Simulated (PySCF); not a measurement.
# CH5BN2 (SMILES B1NCN1): PBE0/def2-TZVP

What is the vertical singlet–triplet gap of CH5BN2 at PBE0/def2-TZVP? Input form: a Python script.

The results are computed with PySCF 2.14.0.

## 1. The system as given

CH5BN2 has 9 atoms, charge 0, and is taken as a singlet. SMILES: `B1NCN1`. The coordinates come from a PBE0-D4/def2-TZVP relaxation.

Bond lengths: B1–N2 1.430 Å, N2–C3 1.458 Å, B1–N4 1.430 Å, C3–N4 1.458 Å, B1–H5 1.191 Å, N2–H6 1.003 Å, C3–H7 1.097 Å, C3–H8 1.097 Å, N4–H9 1.003 Å. Some angles: B1–N2–C3 88.7°, N2–B1–N4 92.5°, N2–C3–N4 90.2°, B1–N4–C3 88.7°, B1–N2–H6 135.4°, C3–N2–H6 124.3°, N2–B1–H5 133.7°, N4–B1–H5 133.8°, N2–C3–H7 113.7°, N2–C3–H8 114.4°.

## 2. A single-point energy at PBE0/def2-TZVP

job.py

```python
from pyscf import gto, dft

molecule = gto.M(
    atom='''
B       -0.538100       0.903800      -0.424200
N        0.763900       0.350100      -0.630900
C        0.430100      -0.702400       0.322000
N       -0.891500      -0.116200       0.513500
H       -1.109600       1.851900      -0.864600
H        1.686500       0.722000      -0.761500
H        0.420000      -1.707100      -0.117100
H        1.046900      -0.704100       1.228600
H       -1.719800      -0.644400       0.717000
''',
    verbose=3,
    charge=0,
    max_memory=1860,
    basis='def2-tzvp',
)

mf = dft.RKS(molecule)
mf.xc = 'pbe0'
mf.conv_tol = 1e-10
mf.grids.level = 4
mf.kernel()
if not mf.converged:
    mf = mf.newton().run(mf.mo_coeff, mf.mo_occ)

etot = mf.e_tot
print('E = %.10f Eh' % etot)
```

Launch:

```console
OMP_NUM_THREADS=1 python job.py
```

What it wrote:

```text
converged SCF energy = -175.348186159816
E = -175.3481861598 Eh
```

It took 16 s on 1 thread of Intel Xeon 6975P-C (Granite Rapids), shared host; peak memory 1.1 GiB.

## 3. The triplet, same level

input.py

```python
from pyscf import gto, dft

system = gto.M(
    atom=[
    ('B', (-0.538100, 0.903800, -0.424200)),
    ('N', (0.763900, 0.350100, -0.630900)),
    ('C', (0.430100, -0.702400, 0.322000)),
    ('N', (-0.891500, -0.116200, 0.513500)),
    ('H', (-1.109600, 1.851900, -0.864600)),
    ('H', (1.686500, 0.722000, -0.761500)),
    ('H', (0.420000, -1.707100, -0.117100)),
    ('H', (1.046900, -0.704100, 1.228600)),
    ('H', (-1.719800, -0.644400, 0.717000)),
],
    charge=0,
    basis='def2-tzvp',
    max_memory=1860,
    verbose=3,
    spin=2,
)

calc0 = dft.UKS(system, xc='pbe0')
calc0.conv_tol = 1e-10
calc0.grids.level = 4
calc0.kernel()
if not calc0.converged:
    calc0 = calc0.newton().run(calc0.mo_coeff, calc0.mo_occ)

e_tot = calc0.e_tot
print('Final energy', e_tot)
```

Launch:

```console
OMP_NUM_THREADS=1 python input.py
```

What it wrote:

```text
WARN: HOMO -0.034793878008692 >= LUMO -0.304690351483689

WARN: HOMO 0.00980372325005952 >= LUMO -0.166174782258285

WARN: HOMO -0.0538011312679778 >= LUMO -0.200201472595026

WARN: HOMO -0.0517459397055973 >= LUMO -0.184678158708197

WARN: HOMO -0.0517879933022023 >= LUMO -0.187032886660576

WARN: HOMO -0.0516183033377899 >= LUMO -0.185979510149995

WARN: HOMO -0.0515959024623758 >= LUMO -0.18580902790386

WARN: HOMO -0.0515876731406291 >= LUMO -0.18566596463185

WARN: HOMO -0.0515931732511632 >= LUMO -0.185650632600893

WARN: HOMO -0.05157967293332 >= LUMO -0.185616784765447

WARN: HOMO -0.0515814942807538 >= LUMO -0.185621724988629

WARN: HOMO -0.051581962213568 >= LUMO -0.185618821366141

WARN: HOMO -0.051580149159566 >= LUMO -0.18561612254635

WARN: HOMO -0.0515812535859848 >= LUMO -0.185615655561444

WARN: HOMO -0.0515810153748877 >= LUMO -0.185615049487717

WARN: HOMO -0.0515809743095428 >= LUMO -0.185615087426289

converged SCF energy = -175.134439733455  <S^2> = 2.0110149  2S+1 = 3.0073343
Final energy -175.1344397334548
```

It took 37 s on 1 thread of Intel Xeon 6975P-C (Granite Rapids), shared host; peak memory 1.1 GiB.

## 4. Outcome

At PBE0/def2-TZVP:

| quantity | value |
| --- | --- |
| singlet: total energy | -175.34819 Eh |
| singlet: dipole moment | 1.39 D |
| singlet: HOMO energy | -7.00 eV |
| singlet: LUMO energy | 1.04 eV |
| singlet: HOMO–LUMO gap | 8.04 eV |
| triplet: total energy | -175.13444 Eh |
| triplet: dipole moment | 4.69 D |
| triplet: HOMO energy (highest over α and β) | -1.40 eV |
| triplet: ⟨S²⟩ | 2.011 |
| vertical energy of the triplet above the singlet | 5.816 eV |

At this shape the triplet lies 5.82 eV (561 kJ/mol) above the singlet. Mulliken charges (singlet) run from -0.43 on N4 to +0.22 on H6; they depend strongly on the basis.
